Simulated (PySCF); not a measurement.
# MnI3−: ligand-field states

Wanted: ligand-field states for MnI3−.

Computed with PySCF 2.14.0 and routines of our own; the level stands in each step. Atoms count from 0.

## (1) The starting structure

4 atoms, charge -1, states of the metal's open shell are computed; geometry from: model geometry, bond lengths from ionic radii.

## (2) Ligand-field states: state-averaged CASSCF in water

What the job is given:

```
{"job": {"kind": "lf", "basis": {"metal": "x2c-TZVPall", "ligand": "x2c-SVPall"}, "nevpt": true, "solvent": "water"}, "charge": -1, "metal": "Mn", "open_shell": "d5"}
Mn     0.000000     0.000000     0.000000
I      2.710000     0.000000     0.000000
I     -1.355000     2.346929     0.000000
I     -1.355000    -2.346929     0.000000
```

With the program's defaults for keys left out, this is: state-averaged CASSCF of the metal d shell, SC-NEVPT2 on the averaged canonical orbitals, state-interaction spin-orbit coupling.

Launch:

```
> OMP_NUM_THREADS=1 python lf_run.py task.json out
```

The driver reads the jobs from task.json and runs them one after another.

Output:

```text
basis functions 156, electrons 185, active (5e, 5o)
stage 1: DIIS on the effective Fock matrix, level shift 0.30
cycle   1  E = -22486.9007740948  dE = -2.249e+04  max|g| = 3.100e+00
cycle   2  E = -22491.5256836245  dE = -4.625e+00  max|g| = 1.795e+00
cycle   3  E = -22492.9107943249  dE = -1.385e+00  max|g| = 1.743e+00
cycle   4  E = -22493.6350093759  dE = -7.242e-01  max|g| = 2.093e-01
cycle   5  E = -22493.7239905479  dE = -8.898e-02  max|g| = 1.319e-01
cycle   6  E = -22493.7449665743  dE = -2.098e-02  max|g| = 6.475e-02
cycle   7  E = -22493.7379052358  dE =  7.061e-03  max|g| = 9.296e-02
cycle   8  E = -22493.6195818101  dE =  1.183e-01  max|g| = 3.468e-01
cycle   9  E = -22493.1936492873  dE =  4.259e-01  max|g| = 7.425e-01
cycle  10  E = -22492.1597283670  dE =  1.034e+00  max|g| = 1.169e+00
cycle  11  E = -22490.3131455162  dE =  1.847e+00  max|g| = 1.740e+00
cycle  12  E = -22488.4783909608  dE =  1.835e+00  max|g| = 2.473e+00
cycle  13  E = -22487.4494871940  dE =  1.029e+00  max|g| = 2.779e+00
cycle  14  E = -22487.0778431438  dE =  3.716e-01  max|g| = 2.832e+00
cycle  15  E = -22487.0850172066  dE = -7.174e-03  max|g| = 2.774e+00
stage 2: quasi-Newton rotations from the point of smallest gradient
cycle  17  E = -22493.7573281244  dE = -1.236e-02  max|g| = 9.131e-02
cycle  18  E = -22493.7603958912  dE = -3.068e-03  max|g| = 2.005e-02
cycle  19  E = -22493.7606050803  dE = -2.092e-04  max|g| = 2.255e-03
cycle  20  E = -22493.7606244121  dE = -1.933e-05  max|g| = 6.643e-04
cycle  21  E = -22493.7606253451  dE = -9.330e-07  max|g| = 1.702e-04
cycle  22  E = -22493.7606254435  dE = -9.844e-08  max|g| = 3.828e-05
cycle  23  E = -22493.7606254483  dE = -4.726e-09  max|g| = 1.253e-05
cycle  24  E = -22493.7606254486  dE = -3.165e-10  max|g| = 2.513e-06
converged average energy = -22493.7606254486

 mult deg   label        CASSCF/cm-1   NEVPT2/cm-1
   6   1   6A1'                0.0           0.0
   4   1   4A2''           29303.9       26464.3
   4   1   4A1''           29424.0       26597.8
   4   2   4E'             29638.8       26955.1
   4   2   4E'             29573.3       26968.3
   4   2   4E''            29817.2       27170.9
   4   1   4A1'            29940.0       27384.0
   4   2   4E''            33415.9       28573.2
   4   1   4A2'            34313.8       29934.2
   4   2   4E'             36834.4       32028.8
   4   1   4A1'            36783.6       32345.0
   4   2   4E''            37935.5       33775.9
   2   2   2E'             42240.5       39328.8
   2   1   2A1''           42230.7       39337.4
   2   1   2A2''           42266.2       39353.6
   2   2   2E''            42291.4       39398.6
   2   1   2A1'            42317.1       39431.2
   2   2   2E'             42348.9       39501.7
   2   2   2E''            42478.2       39709.2
   2   1   2A2'            42566.8       39817.4
   2   1   2A1'            42571.1       39822.4
   2   2   2E'             47437.9       41470.3
   2   2   2E''            48156.5       42132.2
   2   1   2A1''           48474.8       42180.7
   2   1   2A2''           48579.8       42266.8
   2   1   2A1'            48361.2       42314.5
   2   1   2A2'            48936.9       43352.4
   2   2   2E''            49143.5       43617.0
   4   1   4A2'            50409.0       44211.6
   2   2   2E'             49993.7       44545.1
   4   1   4A2''           50576.9       44730.3
   4   2   4E''            50661.7       44767.6
   4   1   4A1''           50620.2       44778.2
   2   2   2E'             50860.5       45041.3
   4   2   4E'             50751.9       45154.6
   2   1   2A1''           50897.3       45206.5
   2   1   2A2''           50909.4       45221.6
   2   2   2E'             51100.6       45309.0
   2   2   2E''            51325.4       45650.4
   2   1   2A2'            51715.0       46334.2
   2   1   2A1'            53193.9       47124.5
   2   2   2E''            52526.7       47533.5
   2   2   2E''            53871.4       48189.4
   2   2   2E'             54873.4       49501.9
   2   1   2A2''           55379.8       50134.1
   2   1   2A1''           55481.6       50244.0
   2   2   2E'             55514.8       50393.8
   2   2   2E'             58464.9       51852.2
   2   2   2E''            58810.2       52106.0
   2   1   2A2'            59077.8       52460.1
   2   1   2A2''           58686.2       52756.0
   2   1   2A1''           58761.9       52779.9
   2   1   2A1'            62981.0       53835.5
   2   2   2E'             71630.3       62402.7
   2   2   2E''            71510.0       62616.0
   2   1   2A1'            72810.4       64703.7
   2   1   2A1'            78376.3       68625.5
   2   2   2E''            78384.1       68641.9
   2   2   2E'             78513.5       68911.9
   2   1   2A2''           78658.2       69174.4

spin-orbit levels / cm-1
      0.00  x2  6A1' 1.00
      2.00  x2  6A1' 1.00
      2.99  x2  6A1' 1.00
  26456.29  x2  4A2'' 0.96 4A1'' 0.03
  26460.97  x2  4A2'' 0.99
  26594.02  x2  4A1'' 0.98
  26597.96  x2  4A1'' 0.96 4A2'' 0.03
  26915.04  x2  4E' 0.75 4E' 0.25
  26944.95  x2  4E' 0.83 4E' 0.17
  26952.83  x2  4E' 0.52 4E' 0.47
  26964.44  x2  4E' 0.81 4E' 0.18
  26966.44  x2  4E' 0.75 4E' 0.25
  26973.75  x2  4E' 0.82 4E' 0.17
  26978.87  x2  4E' 0.81 4E' 0.18
  27003.57  x2  4E' 0.52 4E' 0.48
  27141.56  x2  4E'' 0.99
  27164.31  x2  4E'' 1.00
  27180.46  x2  4E'' 1.00
  27196.85  x2  4E'' 1.00
  27385.43  x2  4A1' 1.00
  27386.15  x2  4A1' 0.99
  28316.08  x2  4E'' 0.99
  28454.34  x2  4E'' 0.98
  28604.73  x2  4E'' 0.97
  28779.19  x2  4E'' 0.99
  29910.47  x2  4A2' 0.98
  29932.22  x2  4A2' 0.97
  31994.07  x2  4E' 0.98
  32034.01  x2  4E' 0.98
  32065.41  x2  4E' 0.98
```

Wall time 52 s (1 thread of Intel Xeon Platinum 8259CL at 2.50GHz, shared host); peak memory 0.45 GiB.

In short:

```
             quantity     value
spin-orbit constant ζ  278 cm⁻¹
```

Powder susceptibility:

```csv
T (K),χT (cm³ K/mol),μ(eff)
2,4.202,5.80
5,4.353,5.90
10,4.378,5.92
20,4.384,5.92
30,4.385,5.92
50,4.386,5.92
75,4.386,5.92
100,4.386,5.92
150,4.386,5.92
200,4.386,5.92
250,4.386,5.92
300,4.386,5.92
```

## (3) Ligand-field states: state-averaged CASSCF (pyramidal angle at 95°) in water

What the job is given:

```
{"job": {"kind": "lf", "basis": {"metal": "x2c-TZVPall", "ligand": "x2c-SVPall"}, "nevpt": true, "solvent": "water", "reuse": true}, "charge": -1, "metal": "Mn", "open_shell": "d5"}
Mn     0.000000     0.000000     0.000000
I      2.699688     0.000000    -0.236192
I     -1.349844     2.337998    -0.236192
I     -1.349844    -2.337998    -0.236192
```

With the program's defaults for keys left out, this is: state-averaged CASSCF of the metal d shell, SC-NEVPT2 on the averaged canonical orbitals, state-interaction spin-orbit coupling.

Output:

```text
basis functions 156, electrons 185, active (5e, 5o)
start from the orbitals of the previous structure
stage 1: DIIS on the effective Fock matrix, level shift 0.30
cycle   1  E = -22493.3023267650  dE = -2.249e+04  max|g| = 1.225e+00
cycle   2  E = -22493.6807508044  dE = -3.784e-01  max|g| = 1.924e-01
cycle   3  E = -22493.7051943007  dE = -2.444e-02  max|g| = 1.254e-01
cycle   4  E = -22493.7303931783  dE = -2.520e-02  max|g| = 8.230e-02
cycle   5  E = -22493.6646285569  dE =  6.576e-02  max|g| = 2.170e-01
cycle   6  E = -22493.5813690800  dE =  8.326e-02  max|g| = 3.210e-01
cycle   7  E = -22493.3501570680  dE =  2.312e-01  max|g| = 5.469e-01
cycle   8  E = -22493.0461875694  dE =  3.040e-01  max|g| = 7.550e-01
cycle   9  E = -22492.5304348520  dE =  5.158e-01  max|g| = 1.035e+00
cycle  10  E = -22491.6585181366  dE =  8.719e-01  max|g| = 1.338e+00
cycle  11  E = -22490.4843985075  dE =  1.174e+00  max|g| = 1.424e+00
cycle  12  E = -22489.1561462321  dE =  1.328e+00  max|g| = 1.778e+00
cycle  13  E = -22488.6260884169  dE =  5.301e-01  max|g| = 1.862e+00
cycle  14  E = -22488.6755665779  dE = -4.948e-02  max|g| = 1.851e+00
cycle  15  E = -22489.0164950553  dE = -3.409e-01  max|g| = 1.943e+00
stage 2: quasi-Newton rotations from the point of smallest gradient
cycle  17  E = -22493.7574944824  dE = -2.710e-02  max|g| = 6.717e-02
cycle  18  E = -22493.7595462545  dE = -2.052e-03  max|g| = 2.968e-02
cycle  19  E = -22493.7599362367  dE = -3.900e-04  max|g| = 3.756e-03
cycle  20  E = -22493.7599530576  dE = -1.682e-05  max|g| = 1.199e-03
cycle  21  E = -22493.7599551315  dE = -2.074e-06  max|g| = 1.943e-04
cycle  22  E = -22493.7599552157  dE = -8.417e-08  max|g| = 5.457e-05
cycle  23  E = -22493.7599552231  dE = -7.345e-09  max|g| = 1.055e-05
cycle  24  E = -22493.7599552235  dE = -4.147e-10  max|g| = 2.844e-06
converged average energy = -22493.7599552235

 mult deg   label        CASSCF/cm-1   NEVPT2/cm-1
   6   1   6A1                 0.0           0.0
   4   1   4A1             29317.3       26487.8
   4   1   4A2             29400.2       26544.2
   4   2   4E              29547.2       26887.2
   4   2   4E              29640.8       26974.2
   4   2   4E              29821.2       27183.7
   4   1   4A1             29939.0       27383.1
   4   2   4E              33468.5       28667.2
   4   1   4A2             34355.6       30016.4
   4   2   4E              36835.5       32033.9
   4   1   4A1             36781.4       32332.5
   4   2   4E              37918.6       33757.0
   2   1   2A1             42223.9       39271.3
   2   2   2E              42233.2       39306.4
   2   1   2A2             42223.3       39314.4
   2   2   2E              42272.5       39369.9
   2   1   2A1             42353.4       39495.4
   2   2   2E              42352.7       39497.4
   2   2   2E              42458.7       39670.7
   2   1   2A2             42531.4       39744.8
   2   1   2A1             42532.1       39744.8
   2   2   2E              47410.6       41414.9
   2   1   2A1             47949.2       41625.8
   2   2   2E              48120.9       42086.2
   2   1   2A2             48517.9       42269.5
   2   1   2A1             48990.5       42989.0
   2   1   2A2             48957.2       43392.4
   2   2   2E              49179.8       43662.4
   4   1   4A2             50363.7       44221.2
   2   2   2E              49971.7       44520.2
   4   1   4A2             50620.8       44713.6
   4   1   4A1             50562.5       44714.1
   4   2   4E              50643.4       44741.7
   2   2   2E              50922.7       45137.4
   4   2   4E              50745.5       45140.4
   2   1   2A2             50916.4       45220.7
   2   1   2A1             50979.2       45315.4
   2   2   2E              51142.6       45383.4
   2   2   2E              51357.7       45710.6
   2   1   2A2             51730.0       46365.1
   2   1   2A1             53236.3       47191.3
   2   2   2E              52550.6       47569.9
   2   2   2E              53878.3       48201.1
   2   2   2E              54849.5       49479.6
   2   1   2A1             55365.0       50131.9
   2   1   2A2             55466.2       50239.9
   2   2   2E              55497.1       50374.7
   2   2   2E              58447.0       51820.1
   2   2   2E              58792.1       52082.5
   2   1   2A2             59061.6       52444.1
   2   1   2A1             58639.8       52667.1
   2   1   2A2             58724.9       52704.3
   2   1   2A1             63020.2       53889.4
   2   2   2E              71625.8       62409.4
   2   2   2E              71487.1       62569.0
   2   1   2A1             72759.5       64627.3
   2   1   2A1             78377.1       68637.9
   2   2   2E              78386.1       68652.5
   2   2   2E              78509.3       68900.8
   2   1   2A1             78656.1       69169.3

spin-orbit levels / cm-1
      0.00  x2  6A1 1.00
      1.95  x2  6A1 1.00
      2.92  x2  6A1 1.00
  26474.53  x2  4A1 0.87 4A2 0.12
  26483.10  x2  4A1 0.97
  26541.49  x2  4A2 0.97
  26549.39  x2  4A2 0.87 4A1 0.12
  26863.68  x2  4E 0.94 4E 0.06
  26884.59  x2  4E 0.97
  26892.46  x2  4E 0.94 4E 0.05
  26895.65  x2  4E 0.98
  26956.62  x2  4E 0.94 4E 0.06
  26972.11  x2  4E 0.97
  26985.19  x2  4E 0.99
  27000.17  x2  4E 0.94 4E 0.06
  27155.16  x2  4E 0.99
  27177.21  x2  4E 1.00
  27193.03  x2  4E 1.00
  27209.46  x2  4E 1.00
  27384.68  x2  4A1 1.00
  27385.29  x2  4A1 0.99
  28412.14  x2  4E 0.99
  28548.43  x2  4E 0.98
  28697.24  x2  4E 0.97
  28869.99  x2  4E 0.99
  29990.93  x2  4A2 0.97
  30012.88  x2  4A2 0.97
  32000.33  x2  4E 0.98
  32039.38  x2  4E 0.97
  32069.79  x2  4E 0.98
```

Run time: 42 s. Hardware: 1 thread of Intel Xeon Platinum 8259CL at 2.50GHz, shared host; peak memory 0.48 GiB.

Key values:

```csv
quantity,value
spin-orbit constant ζ,278 cm⁻¹
```

Powder susceptibility:

```
T (K)  χT (cm³ K/mol)  μ(eff)
    2           4.209    5.80
   20           4.384    5.92
  100           4.386    5.92
  300           4.386    5.92
```

## (4) Ligand-field states: state-averaged CASSCF (pyramidal angle at 100°) in water

What the job is given:

```
{"job": {"kind": "lf", "basis": {"metal": "x2c-TZVPall", "ligand": "x2c-SVPall"}, "nevpt": true, "solvent": "water", "reuse": true}, "charge": -1, "metal": "Mn", "open_shell": "d5"}
Mn     0.000000     0.000000     0.000000
I      2.668829     0.000000    -0.470587
I     -1.334415     2.311274    -0.470587
I     -1.334415    -2.311274    -0.470587
```

With the program's defaults for keys left out, this is: state-averaged CASSCF of the metal d shell, SC-NEVPT2 on the averaged canonical orbitals, state-interaction spin-orbit coupling.

Output:

```text
basis functions 156, electrons 185, active (5e, 5o)
start from the orbitals of the previous structure
stage 1: DIIS on the effective Fock matrix, level shift 0.30
cycle   1  E = -22493.3088153440  dE = -2.249e+04  max|g| = 1.198e+00
cycle   2  E = -22493.6801666221  dE = -3.714e-01  max|g| = 1.957e-01
cycle   3  E = -22493.7014669272  dE = -2.130e-02  max|g| = 1.151e-01
cycle   4  E = -22493.7333565062  dE = -3.189e-02  max|g| = 8.690e-02
cycle   5  E = -22493.6549601482  dE =  7.840e-02  max|g| = 2.162e-01
cycle   6  E = -22493.5583577881  dE =  9.660e-02  max|g| = 3.438e-01
cycle   7  E = -22493.2970860833  dE =  2.613e-01  max|g| = 5.986e-01
cycle   8  E = -22492.9385040154  dE =  3.586e-01  max|g| = 8.422e-01
cycle   9  E = -22492.3587975336  dE =  5.797e-01  max|g| = 1.078e+00
cycle  10  E = -22491.5551783073  dE =  8.036e-01  max|g| = 1.360e+00
cycle  11  E = -22490.8386133061  dE =  7.166e-01  max|g| = 1.404e+00
cycle  12  E = -22490.1647946831  dE =  6.738e-01  max|g| = 1.556e+00
cycle  13  E = -22489.7410534651  dE =  4.237e-01  max|g| = 1.599e+00
cycle  14  E = -22489.4205208335  dE =  3.205e-01  max|g| = 1.748e+00
cycle  15  E = -22489.4205240108  dE = -3.177e-06  max|g| = 1.785e+00
cycle  16  E = -22489.2130328456  dE =  2.075e-01  max|g| = 1.865e+00
cycle  17  E = -22489.8361715203  dE = -6.231e-01  max|g| = 1.845e+00
cycle  18  E = -22491.0333873976  dE = -1.197e+00  max|g| = 1.465e+00
cycle  19  E = -22492.8514373371  dE = -1.818e+00  max|g| = 6.628e-01
stage 2: quasi-Newton rotations from the point of smallest gradient
cycle  21  E = -22493.7550683901  dE = -2.171e-02  max|g| = 7.913e-02
cycle  22  E = -22493.7575858583  dE = -2.517e-03  max|g| = 2.569e-02
cycle  23  E = -22493.7579135246  dE = -3.277e-04  max|g| = 3.402e-03
cycle  24  E = -22493.7579297236  dE = -1.620e-05  max|g| = 1.094e-03
cycle  25  E = -22493.7579316794  dE = -1.956e-06  max|g| = 2.143e-04
cycle  26  E = -22493.7579317659  dE = -8.647e-08  max|g| = 4.731e-05
cycle  27  E = -22493.7579317735  dE = -7.603e-09  max|g| = 1.232e-05
cycle  28  E = -22493.7579317739  dE = -4.184e-10  max|g| = 2.648e-06
converged average energy = -22493.7579317739

 mult deg   label        CASSCF/cm-1   NEVPT2/cm-1
   6   1   6A1                 0.0           0.0
   4   1   4A2             29333.6       26397.6
   4   1   4A1             29354.9       26554.1
   4   2   4E              29476.8       26704.5
   4   2   4E              29648.6       27002.4
   4   2   4E              29827.0       27202.5
   4   1   4A1             29936.0       27380.9
   4   2   4E              33619.5       28931.5
   4   1   4A2             34473.8       30245.7
   4   2   4E              36838.7       32049.5
   4   1   4A1             36776.3       32296.8
   4   2   4E              37868.4       33700.2
   2   1   2A1             42140.3       39083.1
   2   2   2E              42200.6       39220.5
   2   1   2A2             42201.1       39247.3
   2   2   2E              42231.5       39294.9
   2   2   2E              42358.1       39488.2
   2   1   2A1             42391.7       39551.6
   2   1   2A2             42434.4       39551.6
   2   2   2E              42405.4       39567.5
   2   1   2A1             42450.4       39607.3
   2   1   2A1             47503.4       41061.3
   2   2   2E              47337.4       41274.5
   2   2   2E              48028.5       41973.0
   2   1   2A2             48629.7       42500.2
   2   1   2A2             49016.7       43507.0
   2   1   2A1             49399.9       43584.5
   2   2   2E              49265.0       43750.5
   4   1   4A2             50246.9       44159.0
   2   2   2E              49926.3       44485.1
   4   1   4A2             50612.0       44597.8
   4   1   4A1             50523.5       44670.0
   4   2   4E              50594.7       44671.4
   4   2   4E              50726.4       45093.8
   2   1   2A2             50982.6       45285.3
   2   2   2E              51065.3       45333.4
   2   1   2A1             51211.2       45642.3
   2   2   2E              51293.7       45666.3
   2   2   2E              51449.3       45873.7
   2   1   2A2             51774.2       46454.0
   2   1   2A1             53359.4       47387.2
   2   2   2E              52613.2       47667.1
   2   2   2E              53900.7       48239.1
   2   2   2E              54781.9       49416.4
   2   1   2A1             55318.6       50124.2
   2   1   2A2             55415.2       50218.5
   2   2   2E              55446.4       50321.6
   2   2   2E              58398.8       51734.6
   2   2   2E              58740.6       52017.1
   2   1   2A2             59014.5       52394.9
   2   1   2A1             58511.9       52419.4
   2   1   2A2             58625.7       52500.4
   2   1   2A1             63133.2       54044.8
   2   2   2E              71609.5       62407.7
   2   2   2E              71427.2       62460.9
   2   1   2A1             72614.7       64406.6
   2   1   2A1             78380.0       68672.8
   2   2   2E              78391.6       68680.7
   2   2   2E              78498.8       68872.2
   2   1   2A1             78652.8       69160.4

spin-orbit levels / cm-1
      0.00  x2  6A1 1.00
      1.80  x2  6A1 1.00
      2.70  x2  6A1 1.00
  26390.02  x2  4A2 0.97
  26393.90  x2  4A2 0.99
  26546.37  x2  4A1 0.95 4E 0.05
  26551.40  x2  4A1 0.95
  26681.70  x2  4E 0.99
  26703.05  x2  4E 0.97
  26715.08  x2  4E 0.98
  26720.33  x2  4E 0.96 4A1 0.03
  26985.35  x2  4E 0.99
  27000.69  x2  4E 0.99
  27010.57  x2  4E 0.99
  27018.05  x2  4E 0.99
  27174.57  x2  4E 0.99
  27195.63  x2  4E 1.00
  27211.28  x2  4E 1.00
  27228.30  x2  4E 1.00
  27382.64  x2  4A1 1.00
  27382.98  x2  4A1 0.99
  28682.45  x2  4E 0.99
  28813.01  x2  4E 0.98
  28957.20  x2  4E 0.97
  29125.17  x2  4E 0.98
  30214.40  x2  4A2 0.97
  30237.65  x2  4A2 0.97
  32019.27  x2  4E 0.98
  32055.30  x2  4E 0.96
  32081.48  x2  4E 0.95 4A1 0.03
```

Wall time 46 s (1 thread of Intel Xeon Platinum 8259CL at 2.50GHz, shared host); peak memory 0.49 GiB.

From this job:

| quantity | value |
| --- | --- |
| spin-orbit constant ζ | 278 cm⁻¹ |

Powder susceptibility:

| T (K) | χT (cm³ K/mol) | μ(eff) |
| --- | --- | --- |
| 2 | 4.231 | 5.82 |
| 20 | 4.384 | 5.92 |
| 100 | 4.386 | 5.92 |
| 300 | 4.386 | 5.92 |

(Part 1 of 2 ends here.)
